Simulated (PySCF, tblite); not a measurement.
**C4H6N2Se2Si: geometry, infrared bands and NMR shifts**

What infrared bands and NMR shifts should C4H6N2Se2Si (`N#CC[SiH2][Se][Se]CC#N`) show?

Programs: tblite 0.8.0 and PySCF 2.14.0, with density-fitted response routines of our own. Each step states its level of theory. These are calculated values for one molecule in the gas phase, unless marked as measured. Atoms are numbered from 0 throughout.

## Step 1: The starting structure

15 atoms, charge 0, multiplicity 1; geometry from: force field or distance geometry start.

Bonds of the start (Å): N0–C1 1.13, C1–C2 1.47, C2–Si3 1.88, Si3–Se4 2.27, Se4–Se5 2.37, Se5–C6 1.94, C6–C7 1.46, C7–N8 1.16, C2–H9 1.12, C2–H10 1.10, Si3–H11 1.46, Si3–H12 1.46, C6–H13 1.11, C6–H14 1.11.

## Step 2: Relaxing the molecule with GFN2-xTB

The job: settings as JSON, then the geometry in Å.

```
{"job": {"kind": "relax", "xc": "GFN2-xTB", "basis": "xTB"}, "charge": 0, "multiplicity": 1}
N     -5.017400     1.295400     0.520000
C     -4.109600     0.732600     0.137000
C     -2.925800    -0.018000    -0.308400
Si    -1.387800     1.031400    -0.065000
Se     0.384200     0.066000    -1.102000
Se     1.756900    -1.205000     0.353200
C      3.500900    -1.340300    -0.494200
C      4.263900    -0.131100    -0.215300
N      4.868900     0.835700    -0.015600
H     -3.035800    -0.243200    -1.397200
H     -2.838600    -0.964800     0.250100
H     -1.143600     1.280800     1.351800
H     -1.675300     2.303800    -0.726600
H      4.050600    -2.272000    -0.227600
H      3.304100    -1.363200    -1.587600
```

The run is started by

```sh
OMP_NUM_THREADS=1 python probes_run.py task.json out
```

One launch serves the whole session: the jobs run in the order shown.

The log of the run:

```text
step      E/eV     max force
  0    -693.81089    2.374
  1    -693.79808    4.836
  2    -693.98430    1.006
  3    -693.96635    3.583
  4    -694.02724    0.500
  5    -694.04345    0.371
  6    -694.06178    0.456
  7    -694.06933    0.315
  8    -694.08083    0.339
  9    -694.09074    0.358
 10    -694.10079    0.359
 11    -694.10836    0.265
 12    -694.11565    0.232
 13    -694.12179    0.224
 14    -694.12668    0.208
 15    -694.13121    0.231
 16    -694.13584    0.199
 17    -694.14055    0.219
 18    -694.14489    0.206
 19    -694.14837    0.135
 20    -694.15160    0.141
 21    -694.15521    0.208
 22    -694.15866    0.179
 23    -694.16156    0.123
 24    -694.16431    0.154
 25    -694.16742    0.154
 26    -694.17071    0.162
 27    -694.17325    0.134
 28    -694.17481    0.099
 29    -694.17590    0.087
 30    -694.17697    0.101
 31    -694.17802    0.092
 32    -694.17886    0.074
 33    -694.17943    0.059
 34    -694.17988    0.051
 35    -694.18029    0.061
 36    -694.18070    0.064
 37    -694.18116    0.061
 38    -694.18167    0.081
 39    -694.18213    0.064
 40    -694.18247    0.045
 41    -694.18277    0.046
 42    -694.18315    0.064
 43    -694.18368    0.085
 44    -694.18433    0.077
 45    -694.18498    0.059
 46    -694.18564    0.068
 47    -694.18655    0.097
 48    -694.18797    0.130
 49    -694.18997    0.155
 50    -694.19229    0.121
 51    -694.19487    0.135
 52    -694.19801    0.148
 53    -694.20289    0.198
 54    -694.20872    0.518
 55    -694.20558    0.784
 56    -694.21778    0.555
 57    -694.21746    0.461
 58    -694.22687    0.146
 59    -694.23049    0.410
 60    -694.23386    0.208
 61    -694.23862    0.138
 62    -694.24006    0.348
 63    -694.24205    0.121
 64    -694.24425    0.104
 65    -694.24648    0.166
 66    -694.24916    0.353
 67    -694.25239    0.356
 68    -694.25662    0.189
 69    -694.25944    0.292
 70    -694.25917    0.395
 71    -694.26245    0.124
 72    -694.26398    0.134
 73    -694.26719    0.182
 74    -694.27045    0.186
 75    -694.27381    0.234
 76    -694.27801    0.322
 77    -694.27307    0.957
 78    -694.28219    0.133
 79    -694.28368    0.230
 80    -694.28602    0.093
 81    -694.28733    0.101
 82    -694.28922    0.077
 83    -694.29035    0.086
 84    -694.29168    0.092
 85    -694.29283    0.112
 86    -694.29413    0.144
 87    -694.29540    0.163
 88    -694.29659    0.193
 89    -694.29769    0.190
 90    -694.29888    0.168
 91    -694.30031    0.146
 92    -694.30199    0.129
 93    -694.30375    0.114
 94    -694.30527    0.082
 95    -694.30642    0.088
 96    -694.30757    0.116
 97    -694.30856    0.149
 98    -694.30950    0.157
 99    -694.31057    0.156
100    -694.31185    0.135
101    -694.31302    0.193
102    -694.31390    0.113
103    -694.31458    0.089
104    -694.31524    0.055
105    -694.31584    0.049
106    -694.31633    0.109
107    -694.31672    0.059
108    -694.31718    0.079
109    -694.31764    0.070
110    -694.31807    0.140
111    -694.31843    0.089
112    -694.31885    0.052
113    -694.31932    0.057
114    -694.32008    0.062
115    -694.32075    0.104
116    -694.32120    0.048
117    -694.32154    0.044
118    -694.32183    0.046
119    -694.32216    0.050
120    -694.32254    0.058
121    -694.32300    0.087
122    -694.32366    0.113
123    -694.32474    0.135
124    -694.32620    0.110
125    -694.32772    0.162
126    -694.32851    0.095
127    -694.32921    0.077
128    -694.32947    0.075
129    -694.32984    0.090
130    -694.33002    0.034
131    -694.33019    0.026
132    -694.33026    0.021
133    -694.33031    0.022
134    -694.33036    0.015
135    -694.33038    0.009
```

The steps of the relaxation: (not every step is listed) (the energy doesn't fall at every step)

| step | energy from step 0 (eV) | largest force (eV/Å) |
| --- | --- | --- |
| 0 | 0.0000 | 2.3742 |
| 1 | 0.0128 | 4.8357 |
| 2 | -0.1734 | 1.0058 |
| 3 | -0.1555 | 3.5832 |
| 4 | -0.2164 | 0.4998 |
| 5 | -0.2326 | 0.3706 |
| 6 | -0.2509 | 0.4555 |
| 7 | -0.2584 | 0.3152 |
| 8 | -0.2699 | 0.3385 |
| 20 | -0.3407 | 0.1408 |
| 32 | -0.3680 | 0.0737 |
| 44 | -0.3734 | 0.0769 |
| 56 | -0.4069 | 0.5554 |
| 68 | -0.4457 | 0.1893 |
| 80 | -0.4751 | 0.0935 |
| 92 | -0.4911 | 0.1294 |
| 104 | -0.5044 | 0.0548 |
| 116 | -0.5103 | 0.0478 |
| 128 | -0.5186 | 0.0751 |
| 130 | -0.5191 | 0.0342 |
| 131 | -0.5193 | 0.0262 |
| 132 | -0.5194 | 0.0210 |
| 133 | -0.5194 | 0.0220 |
| 134 | -0.5195 | 0.0150 |
| 135 | -0.5195 | 0.0090 |

Distances of close pairs at the start and the end, largest changes first:

| bond | before (Å) | after (Å) | change (Å) |
| --- | --- | --- | --- |
| Se4–Se5 | 2.370 | 2.300 | -0.070 |
| Si3–Se4 | 2.269 | 2.338 | +0.069 |
| Se5–C6 | 1.944 | 2.011 | +0.068 |
| C2–Si3 | 1.878 | 1.921 | +0.044 |
| C1–C2 | 1.471 | 1.429 | -0.042 |
| C6–C7 | 1.457 | 1.425 | -0.031 |
| C2–H9 | 1.117 | 1.093 | -0.024 |
| C6–H13 | 1.114 | 1.091 | -0.023 |

The next job starts from the end point, and lists it.

## Step 3: Vibrational analysis with GFN2-xTB

The job: settings as JSON, then the geometry in Å.

```
{"job": {"kind": "ir", "xc": "GFN2-xTB", "basis": "xTB"}, "charge": 0, "multiplicity": 1}
N     -4.017408     1.404666     1.314261
C     -3.382541     0.787535     0.590716
C     -2.565289     0.041414    -0.313514
Si    -0.853266     0.889776    -0.515165
Se     0.340739    -0.423045    -2.036869
Se     1.279075    -1.993568    -0.642818
C      3.079354    -1.153889    -0.326853
C      2.886658     0.122449     0.277668
N      2.655195     1.145066     0.736695
H     -3.076158    -0.021517    -1.277806
H     -2.447844    -0.975347     0.071326
H     -0.130856     0.908067     0.749226
H     -0.976903     2.171726    -1.198354
H      3.619044    -1.834199     0.333236
H      3.585786    -1.061147    -1.289316
```

The log of the run:

```text
mode    cm-1     km/mol
  1     -24.3      0.20
  2      30.0      0.40
  3      34.8      6.71
  4      48.7      8.79
  5      90.5      4.04
  6      91.9     14.24
  7     112.7      2.21
  8     149.3      2.68
  9     158.7      3.68
 10     263.4      1.53
 11     323.2     22.45
 12     366.6      1.11
 13     375.0      0.73
 14     407.6     15.50
 15     411.5     12.63
 16     464.3      7.01
 17     560.0      0.60
 18     571.3     26.65
 19     673.9    444.65
 20     703.1     76.53
 21     714.2    135.49
 22     748.0     65.18
 23     766.8     26.02
 24     996.6      6.41
 25    1007.1     28.30
 26    1041.9      3.27
 27    1062.0      0.06
 28    1115.8      5.40
 29    1170.9    143.77
 30    1357.9     15.04
 31    1391.6      8.00
 32    2304.9    141.31
 33    2326.6    198.77
 34    2386.5    155.68
 35    2405.2    339.10
 36    2951.1      6.96
 37    2958.4      1.17
 38    2960.2     20.33
 39    2971.7      0.84
```

Hardware: 1 thread of Arm Neoverse N1, shared host.

The strongest bands and the atoms that carry them (share of the mass-weighted mode):

| cm⁻¹ | km/mol | atoms |
| --- | --- | --- |
| 674 | 444.6 | H12 41 %, H11 40 %, Si3 16 % |
| 703 | 76.5 | H12 39 %, H11 37 %, C2 16 % |
| 714 | 135.5 | C2 37 %, Si3 20 %, H12 14 %, H11 14 % |
| 1171 | 143.8 | C2 39 %, H10 29 %, H9 28 % |
| 2305 | 141.3 | H12 84 %, H11 14 % |
| 2327 | 198.8 | H11 83 %, H12 13 % |
| 2386 | 155.7 | C7 60 %, N8 39 % |
| 2405 | 339.1 | C1 60 %, N0 39 % |

## Step 4: Nuclear shieldings: PBE0/pcSseg-1

Same as in step 3 but for these lines:

```diff
@@ -1,2 +1,2 @@
-{"job": {"kind": "ir", "xc": "GFN2-xTB", "basis": "xTB"}, "charge": 0, "multiplicity": 1}
+{"job": {"kind": "nmr", "xc": "PBE0", "basis": "pcSseg-1"}, "charge": 0, "multiplicity": 1}
 N     -4.017408     1.404666     1.314261
```

Method: GIAO PBE0/pcSseg-1 NMR shielding, non-relativistic, gas phase.

The log of the run:

```text
coarse grid: 66872 points
cycle   1  E = -5356.4824513728  dE = -9.182e-01  |g| = 1.100e+00  |ddm| = 4.058e+00
cycle   2  E = -5356.2008451745  dE =  2.816e-01  |g| = 1.392e+00  |ddm| = 1.633e+00
cycle   3  E = -5356.5146187984  dE = -3.138e-01  |g| = 6.081e-01  |ddm| = 1.408e+00
cycle   4  E = -5356.5910590112  dE = -7.644e-02  |g| = 8.252e-02  |ddm| = 3.860e-01
cycle   5  E = -5356.5918015689  dE = -7.426e-04  |g| = 2.866e-02  |ddm| = 8.851e-02
cycle   6  E = -5356.5919510737  dE = -1.495e-04  |g| = 1.461e-02  |ddm| = 3.233e-02
cycle   7  E = -5356.5919932571  dE = -4.218e-05  |g| = 4.027e-03  |ddm| = 1.195e-02
cycle   8  E = -5356.5919971874  dE = -3.930e-06  |g| = 8.603e-04  |ddm| = 4.420e-03
final grid: 137128 points
cycle   9  E = -5356.5919768286  dE =  2.167e-07  |g| = 1.375e-03  |ddm| = 2.433e-03
cycle  10  E = -5356.5919755884  dE =  1.240e-06  |g| = 2.742e-03  |ddm| = 3.154e-03
cycle  11  E = -5356.5919772434  dE = -1.655e-06  |g| = 4.105e-04  |ddm| = 2.076e-03
cycle  12  E = -5356.5919772841  dE = -4.068e-08  |g| = 4.532e-05  |ddm| = 3.379e-04
cycle  13  E = -5356.5919772845  dE = -4.184e-10  |g| = 5.894e-06  |ddm| = 5.050e-05
converged SCF energy = -5356.5919772845

GIAO shielding tensors (ppm)
atom      isotropic    diamagn.    paramagn.     s11        s22        s33       span
  0 N      -30.232     338.849    -369.081   -206.074   -189.784    305.161    511.235
  1 C       67.343     258.577    -191.234    -47.249    -44.864    294.141    341.391
  2 C      183.652     254.583     -70.931    167.542    177.451    205.962     38.420
  3 Si     359.060     881.135    -522.075    321.116    363.639    392.427     71.311
  4 Se    1784.686    3002.246   -1217.560   1476.889   1664.671   2212.497    735.608
  5 Se    1349.633    3000.402   -1650.769    979.965   1249.544   1819.391    839.426
  6 C      162.953     253.695     -90.742    140.593    164.599    183.668     43.075
  7 C       64.429     264.149    -199.720    -54.398    -40.688    288.371    342.769
  8 N      -39.983     339.375    -379.357   -209.436   -191.931    281.419    490.855
  9 H       29.816      27.205       2.611     23.933     30.227     35.288     11.355
 10 H       29.685      31.246      -1.561     23.958     30.746     34.351     10.393
 11 H       25.975      32.293      -6.318     20.078     27.517     30.329     10.251
 12 H       26.274      30.077      -3.803     21.591     24.879     32.352     10.760
 13 H       29.008      28.226       0.781     22.526     25.864     38.633     16.107
 14 H       28.427      28.513      -0.086     22.724     26.633     35.924     13.200
```

It took 1.8 min on 1 thread of Arm Neoverse N1, shared host; peak memory 1.1 GiB.

Shifts follow as δ = σ(reference) − σ, with reference shieldings (ppm) from runs at the same level and on the same kind of geometry: 1H TMS 31.72, 13C TMS 186.9, 29Si TMS 349.2, 15N NH3 267.7, 77Se Me2Se 1758. The references are single molecules in the gas phase, so shifts against H2O, NH3, PH3, H3PO4 or CFCl3 are not on the usual liquid scales and can be off by tens of ppm. Atoms listed in one row are averaged.

| atoms | environment | σ (ppm) | δ (ppm) |
| --- | --- | --- | --- |
| C7 | nitrile carbon | 64.4 | 122.5 |
| C1 | nitrile carbon | 67.3 | 119.6 |
| C6 | sp3 CH2 bonded to Se, α to a nitrile | 163.0 | 24.0 |
| C2 | sp3 CH2 bonded to Si, α to a nitrile | 183.7 | 3.3 |
| H11, H12 | hydrogen on a silicon bonded to C, Se | 26.12 | 5.59 |
| H13, H14 | hydrogen on an sp3 CH2 bonded to Se, α to a nitrile | 28.72 | 3.00 |
| H9, H10 | hydrogen on an sp3 CH2 bonded to Si, α to a nitrile | 29.75 | 1.97 |
| N8 | nitrile nitrogen | -40.0 | 307.7 |
| N0 | nitrile nitrogen | -30.2 | 298.0 |
| Si3 | silicon bonded to C, Se, 2 H | 359.1 | -9.9 |
| Se5 | selenium bonded to C, Se | 1350 | 409 |
| Se4 | selenium bonded to Se, Si | 1785 | -26 |

The run also stored atomic charges by several schemes (e):

| atoms | Mulliken | IAO | Hirshfeld | ESP fit |
| --- | --- | --- | --- | --- |
| N0 | -0.24 | -0.26 | -0.23 | -0.51 |
| C1 | 0.03 | 0.14 | 0.08 | 0.53 |
| C2 | -0.50 | -0.58 | -0.13 | -0.73 |
| Si3 | 0.70 | 0.67 | 0.32 | 0.56 |
| Se4 | -0.33 | -0.18 | -0.05 | -0.16 |
| Se5 | -0.04 | 0.09 | 0.06 | -0.01 |
| C6 | -0.25 | -0.41 | -0.07 | -0.49 |
| C7 | 0.10 | 0.14 | 0.07 | 0.43 |
| N8 | -0.25 | -0.24 | -0.21 | -0.47 |

Mayer bond orders: N0–C1 3.04, C1–C2 1.03, C2–Si3 0.83, Si3–Se4 0.82, Se4–Se5 1.13, Se5–C6 0.97, C6–C7 1.00, C7–N8 2.99.

## Step 5: What came out

| quantity | value |
| --- | --- |
| strongest single infrared mode (GFN2-xTB) | 674 cm⁻¹, 445 km/mol |
| zero-point energy (GFN2-xTB) | 55.0 kcal/mol |
| 13C shifts against TMS (PBE0/pcSseg-1) | 122.5, 119.6, 24.0, 3.3 ppm |
| 1H shifts against TMS (PBE0/pcSseg-1, means over atoms taken as alike) | 5.59, 3.00, 1.97 ppm |
| 15N shifts against NH3 (PBE0/pcSseg-1) | 307.7, 298.0 ppm |
| 29Si shifts against TMS (PBE0/pcSseg-1) | -9.9 ppm |
| 77Se shifts against Me2Se (PBE0/pcSseg-1) | 409, -26 ppm |

What this shows: Relaxing lowered the energy by 0.519 eV in 135 steps; the close pair that moved most is Se4–Se5, from 2.370 to 2.300 Å. The lowest mode is imaginary (24i cm⁻¹), so the xTB geometry is not a minimum. The strongest single mode, at 674 cm⁻¹, moves mainly H12 and H11. Unscaled tight-binding wavenumbers are off by several per cent, some by more. Its intensities can rank the bands wrongly. At PBE0/pcSseg-1: The widest tensor belongs to Se5: span 839 ppm, with a paramagnetic part of -1651 ppm. Spin-orbit coupling is left out, which matters for shieldings and couplings at and beside the heavy atoms.
